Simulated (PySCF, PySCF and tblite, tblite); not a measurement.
# C7H14O: conformers and averaged spectra, part 2 of 3

PySCF and tblite. Atoms count from 0. The steps go on from the part before.

## 9. Shieldings, conformer 2: PBE0/pcSseg-1

What the job is given:

```
{"job": {"xc": "PBE0", "basis": "pcSseg-1", "kind": "nmr", "pop": false}, "charge": 0, "multiplicity": 1}
C     -2.302907     0.671626    -1.271742
O     -1.267046    -0.212481    -0.985864
C     -0.902983    -0.296059     0.375559
C     -0.009495    -1.521510     0.514034
C      1.312429    -1.336413    -0.224072
C      2.036423    -0.075604     0.238379
C      1.143403     1.154995     0.111228
C     -0.172501     0.960284     0.856259
H     -2.568233     0.544737    -2.331249
H     -3.203237     0.462859    -0.659316
H     -2.025817     1.731958    -1.114633
H     -1.820865    -0.438501     0.983954
H     -0.552024    -2.399884     0.130522
H      0.177393    -1.695927     1.587811
H      1.101661    -1.261112    -1.303715
H      1.951691    -2.223235    -0.084880
H      2.338416    -0.195464     1.295403
H      2.966991     0.064733    -0.335414
H      1.663607     2.052470     0.483368
H      0.923994     1.334567    -0.955104
H      0.017545     0.850544     1.938340
H     -0.818857     1.846800     0.750279
```

Output:

```text
coarse grid: 17368 points
cycle   1  E = -349.7923279158  dE =  8.742e-01  |g| = 6.175e-01  |ddm| = 3.962e+00
cycle   2  E = -349.7175464111  dE =  7.478e-02  |g| = 8.847e-01  |ddm| = 1.421e+00
cycle   3  E = -349.8746233238  dE = -1.571e-01  |g| = 8.109e-02  |ddm| = 9.375e-01
cycle   4  E = -349.8755807416  dE = -9.574e-04  |g| = 3.790e-02  |ddm| = 8.301e-02
cycle   5  E = -349.8758867390  dE = -3.060e-04  |g| = 7.940e-03  |ddm| = 3.663e-02
cycle   6  E = -349.8758991155  dE = -1.238e-05  |g| = 2.058e-03  |ddm| = 8.723e-03
cycle   7  E = -349.8759000373  dE = -9.218e-07  |g| = 3.298e-04  |ddm| = 1.795e-03
final grid: 164872 points
cycle   8  E = -349.9369179959  dE = -5.436e-05  |g| = 1.188e-02  |ddm| = 3.591e-02
cycle   9  E = -349.9368936822  dE =  2.431e-05  |g| = 1.642e-02  |ddm| = 2.070e-02
cycle  10  E = -349.9369479020  dE = -5.422e-05  |g| = 1.280e-03  |ddm| = 1.227e-02
cycle  11  E = -349.9369482317  dE = -3.297e-07  |g| = 3.254e-04  |ddm| = 1.492e-03
cycle  12  E = -349.9369482527  dE = -2.104e-08  |g| = 7.866e-05  |ddm| = 3.727e-04
cycle  13  E = -349.9369482539  dE = -1.116e-09  |g| = 3.157e-05  |ddm| = 9.154e-05
cycle  14  E = -349.9369482541  dE = -2.309e-10  |g| = 2.521e-06  |ddm| = 2.545e-05
converged SCF energy = -349.9369482541

GIAO shielding tensors (ppm)
atom      isotropic    diamagn.    paramagn.     s11        s22        s33       span
  0 C      128.723     242.599    -113.876     94.097    109.609    182.464     88.367
  1 O      304.612     398.928     -94.316    274.335    303.967    335.533     61.198
  2 C      108.526     245.785    -137.260     83.906     89.921    151.750     67.844
  3 C      149.365     246.353     -96.988    138.190    150.759    159.147     20.957
  4 C      161.545     245.792     -84.247    154.113    159.989    170.534     16.421
  5 C      155.631     246.482     -90.851    151.819    156.607    158.468      6.649
  6 C      162.482     246.111     -83.629    154.002    160.282    173.162     19.160
  7 C      157.247     248.886     -91.639    142.788    158.019    170.936     28.149
  8 H       27.621      27.930      -0.309     23.466     24.950     34.448     10.982
  9 H       28.509      28.285       0.224     24.471     25.698     35.357     10.886
 10 H       27.884      29.674      -1.790     23.196     26.334     34.122     10.927
 11 H       28.227      32.305      -4.079     25.377     26.867     32.436      7.059
 12 H       29.555      30.053      -0.498     25.304     27.648     35.713     10.409
 13 H       30.074      30.677      -0.603     26.776     27.754     35.691      8.915
 14 H       29.494      30.252      -0.757     25.796     28.463     34.224      8.428
 15 H       30.070      28.757       1.314     24.919     27.780     37.511     12.592
 16 H       30.181      29.793       0.389     26.287     28.242     36.015      9.728
 17 H       29.736      28.707       1.029     25.052     27.377     36.779     11.727
 18 H       30.088      29.482       0.606     24.814     27.969     37.481     12.667
 19 H       29.694      30.851      -1.157     25.784     28.921     34.378      8.595
 20 H       30.419      31.732      -1.313     27.141     27.848     36.268      9.127
 21 H       29.235      31.747      -2.512     24.793     28.342     34.571      9.778
```

It took 34 s on 1 thread of Arm Neoverse V2, shared host; peak memory 1.1 GiB.

Key values: HOMO -7.20 eV, LUMO 1.33 eV; dipole 1.10 D.

## 10. Single-point energy, conformer 2: PBE0/def2-SVPD

The job, as its differences from that of step 9:

```diff
@@ -1,2 +1,2 @@
-{"job": {"xc": "PBE0", "basis": "pcSseg-1", "kind": "nmr", "pop": false}, "charge": 0, "multiplicity": 1}
+{"job": {"xc": "PBE0", "basis": "def2-SVPD", "kind": "sp"}, "charge": 0, "multiplicity": 1}
 C     -2.302907     0.671626    -1.271742
```

Output:

```text
coarse grid: 17368 points
cycle   1  E = -349.6118931212  dE =  7.961e-01  |g| = 5.896e-01  |ddm| = 6.700e+00
cycle   2  E = -349.5306606443  dE =  8.123e-02  |g| = 8.747e-01  |ddm| = 2.104e+00
cycle   3  E = -349.6906392065  dE = -1.600e-01  |g| = 8.255e-02  |ddm| = 1.214e+00
cycle   4  E = -349.6917083965  dE = -1.069e-03  |g| = 3.856e-02  |ddm| = 1.724e-01
cycle   5  E = -349.6920366704  dE = -3.283e-04  |g| = 8.346e-03  |ddm| = 6.989e-02
cycle   6  E = -349.6920513723  dE = -1.470e-05  |g| = 2.157e-03  |ddm| = 2.627e-02
cycle   7  E = -349.6920524163  dE = -1.044e-06  |g| = 3.727e-04  |ddm| = 3.825e-03
final grid: 164872 points
cycle   8  E = -349.7515314131  dE = -6.997e-05  |g| = 1.089e-02  |ddm| = 2.174e-01
cycle   9  E = -349.7515107012  dE =  2.071e-05  |g| = 1.495e-02  |ddm| = 3.732e-02
cycle  10  E = -349.7515579584  dE = -4.726e-05  |g| = 1.276e-03  |ddm| = 1.984e-02
cycle  11  E = -349.7515582966  dE = -3.382e-07  |g| = 3.586e-04  |ddm| = 2.711e-03
cycle  12  E = -349.7515583233  dE = -2.672e-08  |g| = 9.460e-05  |ddm| = 8.511e-04
cycle  13  E = -349.7515583251  dE = -1.791e-09  |g| = 3.485e-05  |ddm| = 2.952e-04
cycle  14  E = -349.7515583254  dE = -2.893e-10  |g| = 2.695e-06  |ddm| = 5.284e-05
converged SCF energy = -349.7515583254
```

Wall time 28 s (1 thread of Arm Neoverse V2, shared host); peak memory 1.1 GiB.

This run: HOMO -7.26 eV, LUMO 0.66 eV; dipole 1.04 D.

## 11. Shieldings, conformer 3: PBE0/pcSseg-1

What the job is given:

```
{"job": {"xc": "PBE0", "basis": "pcSseg-1", "kind": "nmr", "pop": false}, "charge": 0, "multiplicity": 1}
C      2.693381     0.666048     0.479007
O      1.998478     0.685892    -0.730535
C      0.644212     0.297019    -0.709783
C      0.426774    -1.152205    -0.280024
C     -1.040067    -1.546881    -0.426471
C     -1.951258    -0.602414     0.351101
C     -1.718218     0.850310    -0.051680
C     -0.249894     1.239749     0.092978
H      2.759559    -0.344681     0.924431
H      3.716679     1.006764     0.266829
H      2.261742     1.345260     1.238572
H      0.338054     0.375336    -1.768433
H      0.726594    -1.276509     0.775525
H      1.078158    -1.809245    -0.878765
H     -1.189180    -2.587401    -0.095893
H     -1.317933    -1.519945    -1.495760
H     -3.007848    -0.877841     0.201142
H     -1.751252    -0.714819     1.432470
H     -2.028295     0.989062    -1.103315
H     -2.351675     1.524114     0.547458
H     -0.076525     2.274891    -0.242688
H      0.028103     1.196883     1.160962
```

Output:

```text
coarse grid: 17368 points
cycle   1  E = -349.7934154308  dE =  8.648e-01  |g| = 5.991e-01  |ddm| = 3.968e+00
cycle   2  E = -349.7469232451  dE =  4.649e-02  |g| = 7.935e-01  |ddm| = 1.330e+00
cycle   3  E = -349.8706443824  dE = -1.237e-01  |g| = 7.838e-02  |ddm| = 8.278e-01
cycle   4  E = -349.8714786744  dE = -8.343e-04  |g| = 3.848e-02  |ddm| = 7.553e-02
cycle   5  E = -349.8717968612  dE = -3.182e-04  |g| = 7.465e-03  |ddm| = 3.699e-02
cycle   6  E = -349.8718082271  dE = -1.137e-05  |g| = 1.798e-03  |ddm| = 8.335e-03
cycle   7  E = -349.8718089440  dE = -7.170e-07  |g| = 3.669e-04  |ddm| = 1.634e-03
final grid: 164872 points
cycle   8  E = -349.9330357103  dE = -6.245e-05  |g| = 1.255e-02  |ddm| = 3.999e-02
cycle   9  E = -349.9330036904  dE =  3.202e-05  |g| = 1.808e-02  |ddm| = 2.208e-02
cycle  10  E = -349.9330687830  dE = -6.509e-05  |g| = 1.407e-03  |ddm| = 1.361e-02
cycle  11  E = -349.9330691914  dE = -4.084e-07  |g| = 3.201e-04  |ddm| = 1.645e-03
cycle  12  E = -349.9330692119  dE = -2.049e-08  |g| = 6.959e-05  |ddm| = 3.595e-04
cycle  13  E = -349.9330692128  dE = -9.104e-10  |g| = 2.648e-05  |ddm| = 8.590e-05
converged SCF energy = -349.9330692128

GIAO shielding tensors (ppm)
atom      isotropic    diamagn.    paramagn.     s11        s22        s33       span
  0 C      136.224     244.297    -108.073    110.735    116.437    181.499     70.764
  1 O      299.541     394.402     -94.862    238.586    297.227    362.809    124.223
  2 C      107.904     245.221    -137.317     82.323     91.799    149.591     67.268
  3 C      153.799     249.451     -95.651    142.368    154.699    164.331     21.963
  4 C      156.577     246.615     -90.039    151.674    153.990    164.066     12.392
  5 C      156.332     246.902     -90.570    151.791    156.939    160.266      8.475
  6 C      156.603     246.681     -90.078    151.633    154.014    164.161     12.528
  7 C      154.006     249.313     -95.306    141.915    155.115    164.989     23.074
  8 H       28.212      29.565      -1.353     23.574     26.903     34.159     10.585
  9 H       27.995      27.349       0.647     23.845     25.511     34.630     10.785
 10 H       28.221      29.626      -1.405     23.583     26.918     34.162     10.579
 11 H       28.024      31.932      -3.909     23.828     29.642     30.601      6.773
 12 H       29.769      32.309      -2.540     25.496     29.897     33.914      8.418
 13 H       29.760      30.960      -1.201     24.823     28.441     36.015     11.192
 14 H       29.588      29.128       0.460     24.433     27.478     36.852     12.419
 15 H       30.096      30.328      -0.232     26.205     28.138     35.944      9.739
 16 H       29.847      28.567       1.280     25.108     27.528     36.904     11.796
 17 H       30.386      30.255       0.130     26.921     28.110     36.126      9.205
 18 H       30.094      30.328      -0.233     26.202     28.145     35.935      9.732
 19 H       29.590      29.118       0.472     24.441     27.471     36.858     12.417
 20 H       29.782      30.922      -1.140     24.841     28.441     36.064     11.223
 21 H       29.748      32.241      -2.493     25.457     29.891     33.895      8.438
```

Wall time 32 s (1 thread of Arm Neoverse V2, shared host); peak memory 1.1 GiB.

In short: HOMO -7.07 eV, LUMO 1.43 eV; dipole 1.41 D.

## 12. Single-point energy, conformer 3: PBE0/def2-SVPD

The job, as its differences from that of step 11:

```diff
@@ -1,2 +1,2 @@
-{"job": {"xc": "PBE0", "basis": "pcSseg-1", "kind": "nmr", "pop": false}, "charge": 0, "multiplicity": 1}
+{"job": {"xc": "PBE0", "basis": "def2-SVPD", "kind": "sp"}, "charge": 0, "multiplicity": 1}
 C      2.693381     0.666048     0.479007
```

Output:

```text
coarse grid: 17368 points
cycle   1  E = -349.6146388595  dE =  7.858e-01  |g| = 5.688e-01  |ddm| = 6.898e+00
cycle   2  E = -349.5623377699  dE =  5.230e-02  |g| = 7.812e-01  |ddm| = 2.140e+00
cycle   3  E = -349.6879668059  dE = -1.256e-01  |g| = 8.194e-02  |ddm| = 1.113e+00
cycle   4  E = -349.6889545629  dE = -9.878e-04  |g| = 3.960e-02  |ddm| = 1.494e-01
cycle   5  E = -349.6893042838  dE = -3.497e-04  |g| = 7.953e-03  |ddm| = 7.680e-02
cycle   6  E = -349.6893180839  dE = -1.380e-05  |g| = 1.958e-03  |ddm| = 2.588e-02
cycle   7  E = -349.6893189640  dE = -8.801e-07  |g| = 3.964e-04  |ddm| = 3.841e-03
final grid: 164872 points
cycle   8  E = -349.7490059759  dE = -7.788e-05  |g| = 1.158e-02  |ddm| = 2.314e-01
cycle   9  E = -349.7489777956  dE =  2.818e-05  |g| = 1.665e-02  |ddm| = 4.235e-02
cycle  10  E = -349.7490355440  dE = -5.775e-05  |g| = 1.443e-03  |ddm| = 2.316e-02
cycle  11  E = -349.7490359951  dE = -4.511e-07  |g| = 3.460e-04  |ddm| = 3.312e-03
cycle  12  E = -349.7490360202  dE = -2.513e-08  |g| = 8.743e-05  |ddm| = 8.911e-04
cycle  13  E = -349.7490360218  dE = -1.643e-09  |g| = 2.932e-05  |ddm| = 3.258e-04
cycle  14  E = -349.7490360220  dE = -2.046e-10  |g| = 2.896e-06  |ddm| = 4.716e-05
converged SCF energy = -349.7490360220
```

Run time: 28 s. Hardware: 1 thread of Arm Neoverse V2, shared host; peak memory 1 GiB.

This run: HOMO -7.14 eV, LUMO 0.71 eV; dipole 1.45 D.

## 13. Couplings, conformer 1: B3LYP/pcSseg-1+pcJ-1

What the job is given:

```
{"job": {"xc": "B3LYP", "basis": {"default": "pcSseg-1", "H": "pcJ-1"}, "nuclei": ["H", "F", "P", "Si", "B"], "kind": "j"}, "charge": 0, "multiplicity": 1}
C      2.992935     0.256754    -0.477699
O      2.030440    -0.364078     0.314246
C      0.733307     0.167233     0.210021
C      0.041848    -0.209323    -1.098863
C     -1.398113     0.292411    -1.133355
C     -2.192903    -0.208905     0.067448
C     -1.502097     0.158881     1.376456
C     -0.061014    -0.335489     1.404620
H      3.969636    -0.174403    -0.215716
H      2.831361     0.100522    -1.561480
H      3.034464     1.349635    -0.296168
H      0.788363     1.278066     0.266686
H      0.063312    -1.310290    -1.183545
H      0.603238     0.187184    -1.960154
H     -1.883093    -0.013017    -2.074487
H     -1.398606     1.397841    -1.132109
H     -3.218287     0.194707     0.046039
H     -2.288422    -1.308191     0.004482
H     -1.513947     1.257633     1.495498
H     -2.058439    -0.248779     2.235726
H      0.452356    -0.027795     2.329015
H     -0.036749    -1.439079     1.382489
```

Output:

```text
coarse grid: 17368 points
cycle   1  E = -350.1994690304  dE =  7.875e-01  |g| = 6.958e-01  |ddm| = 3.510e+00
cycle   2  E = -350.0903600529  dE =  1.091e-01  |g| = 1.024e+00  |ddm| = 1.725e+00
cycle   3  E = -350.3028269985  dE = -2.125e-01  |g| = 1.053e-01  |ddm| = 1.173e+00
cycle   4  E = -350.3044002261  dE = -1.573e-03  |g| = 5.079e-02  |ddm| = 1.079e-01
cycle   5  E = -350.3049529933  dE = -5.528e-04  |g| = 1.012e-02  |ddm| = 5.044e-02
cycle   6  E = -350.3049736024  dE = -2.061e-05  |g| = 2.954e-03  |ddm| = 1.220e-02
cycle   7  E = -350.3049755383  dE = -1.936e-06  |g| = 4.803e-04  |ddm| = 2.495e-03
final grid: 164872 points
cycle   8  E = -350.3823061335  dE = -7.423e-05  |g| = 7.570e-03  |ddm| = 3.759e-02
cycle   9  E = -350.3822949998  dE =  1.113e-05  |g| = 1.039e-02  |ddm| = 1.335e-02
cycle  10  E = -350.3823194780  dE = -2.448e-05  |g| = 1.106e-03  |ddm| = 8.318e-03
cycle  11  E = -350.3823196995  dE = -2.215e-07  |g| = 3.331e-04  |ddm| = 1.378e-03
cycle  12  E = -350.3823197197  dE = -2.026e-08  |g| = 7.887e-05  |ddm| = 3.371e-04
cycle  13  E = -350.3823197208  dE = -1.106e-09  |g| = 2.725e-05  |ddm| = 8.303e-05
cycle  14  E = -350.3823197210  dE = -1.695e-10  |g| = 2.422e-06  |ddm| = 2.080e-05
converged SCF energy = -350.3823197210

Indirect spin-spin couplings (Hz)
  i      j    bonds     total        FC       PSO       DSO        SD
  8 H    9 H    2    -12.469   -12.253     2.102    -2.318         -
  8 H   10 H    2    -12.996   -12.756     2.123    -2.363         -
  8 H   11 H    4     -0.633    -0.342     1.324    -1.614         -
  8 H   13 H    5     -0.293    -0.129     0.758    -0.922         -
  8 H   15 H    6     -0.151     0.000     0.771    -0.922         -
  8 H   16 H    7     -0.173    -0.025     0.812    -0.960         -
  8 H   21 H    5     -0.173    -0.023     0.711    -0.861         -
  9 H   10 H    2     -8.916    -8.748     1.963    -2.131         -
  9 H   11 H    4      0.367     0.480     0.220    -0.333         -
  9 H   19 H    6     -0.186    -0.032     0.859    -1.013         -
  9 H   20 H    5     -0.178     0.041     1.120    -1.339         -
  9 H   21 H    5     -0.181    -0.006     0.760    -0.935         -
 10 H   11 H    4      0.345     0.013    -1.818     2.151         -
 10 H   12 H    5     -0.244    -0.034     1.059    -1.269         -
 11 H   12 H    3     11.150    11.520     2.069    -2.439         -
 11 H   13 H    3      4.487     4.465    -0.201     0.223         -
 11 H   14 H    4     -0.739    -0.559     1.114    -1.294         -
 11 H   17 H    5     -0.206     0.019     1.113    -1.338         -
 11 H   19 H    4     -0.614    -0.429     1.120    -1.306         -
 11 H   20 H    3      4.740     4.715    -0.188     0.213         -
 11 H   21 H    3     11.703    12.086     2.090    -2.474         -
 12 H   13 H    2    -13.756   -13.843     1.594    -1.507         -
 12 H   14 H    3      4.203     4.253     0.060    -0.110         -
 12 H   15 H    3     14.820    15.181     2.153    -2.514         -
 12 H   16 H    4     -0.494    -0.283     1.195    -1.407         -
 12 H   18 H    5     -0.262    -0.021     1.182    -1.423         -
 12 H   20 H    4     -0.543    -0.329     1.238    -1.452         -
 13 H   14 H    3      3.834     3.889     0.084    -0.139         -
 13 H   15 H    3      3.886     3.902    -0.031     0.014         -
 13 H   16 H    4      1.173     1.373     1.400    -1.600         -
 13 H   17 H    4     -0.568    -0.364     1.163    -1.366         -
 13 H   19 H    5      0.174     0.424     1.423    -1.673         -
 13 H   20 H    4      2.068     2.322     1.510    -1.763         -
 13 H   21 H    4     -0.565    -0.345     1.212    -1.432         -
 14 H   15 H    2    -15.179   -15.181     1.814    -1.812         -
 14 H   16 H    3      3.092     3.191     0.243    -0.342         -
 14 H   17 H    3      4.148     4.205     0.086    -0.144         -
 14 H   18 H    4     -0.532    -0.307     1.225    -1.450         -
 14 H   19 H    4      1.937     2.149     1.458    -1.670         -
 15 H   16 H    3      4.139     4.191     0.080    -0.133         -
 15 H   17 H    3     14.252    14.639     2.211    -2.597         -
 15 H   19 H    4     -0.537    -0.311     1.229    -1.454         -
 15 H   21 H    5     -0.266    -0.023     1.185    -1.429         -
 16 H   17 H    2    -14.747   -14.739     1.861    -1.869         -
 16 H   18 H    3      4.205     4.256     0.075    -0.127         -
 16 H   19 H    3      3.099     3.201     0.255    -0.356         -
 16 H   20 H    4      1.319     1.524     1.427    -1.631         -
 16 H   21 H    4     -0.516    -0.304     1.206    -1.418         -
 17 H   18 H    3     14.247    14.634     2.213    -2.600         -
 17 H   19 H    3      4.210     4.265     0.082    -0.137         -
 17 H   20 H    4     -0.589    -0.381     1.203    -1.411         -
 18 H   19 H    2    -15.092   -15.091     1.825    -1.827         -
 18 H   20 H    3      4.002     4.033     0.024    -0.055         -
 18 H   21 H    3     14.920    15.284     2.166    -2.530         -
 19 H   20 H    3      3.577     3.653     0.188    -0.264         -
 19 H   21 H    3      4.429     4.473     0.057    -0.101         -
 20 H   21 H    2    -14.452   -14.519     1.634    -1.567         -
```

Run time: 80 s. Hardware: 1 thread of Arm Neoverse V2, shared host; peak memory 1.4 GiB.

Key values: HOMO -6.91 eV, LUMO 1.08 eV; dipole 1.20 D.

(Continued in part 3 of 3.)
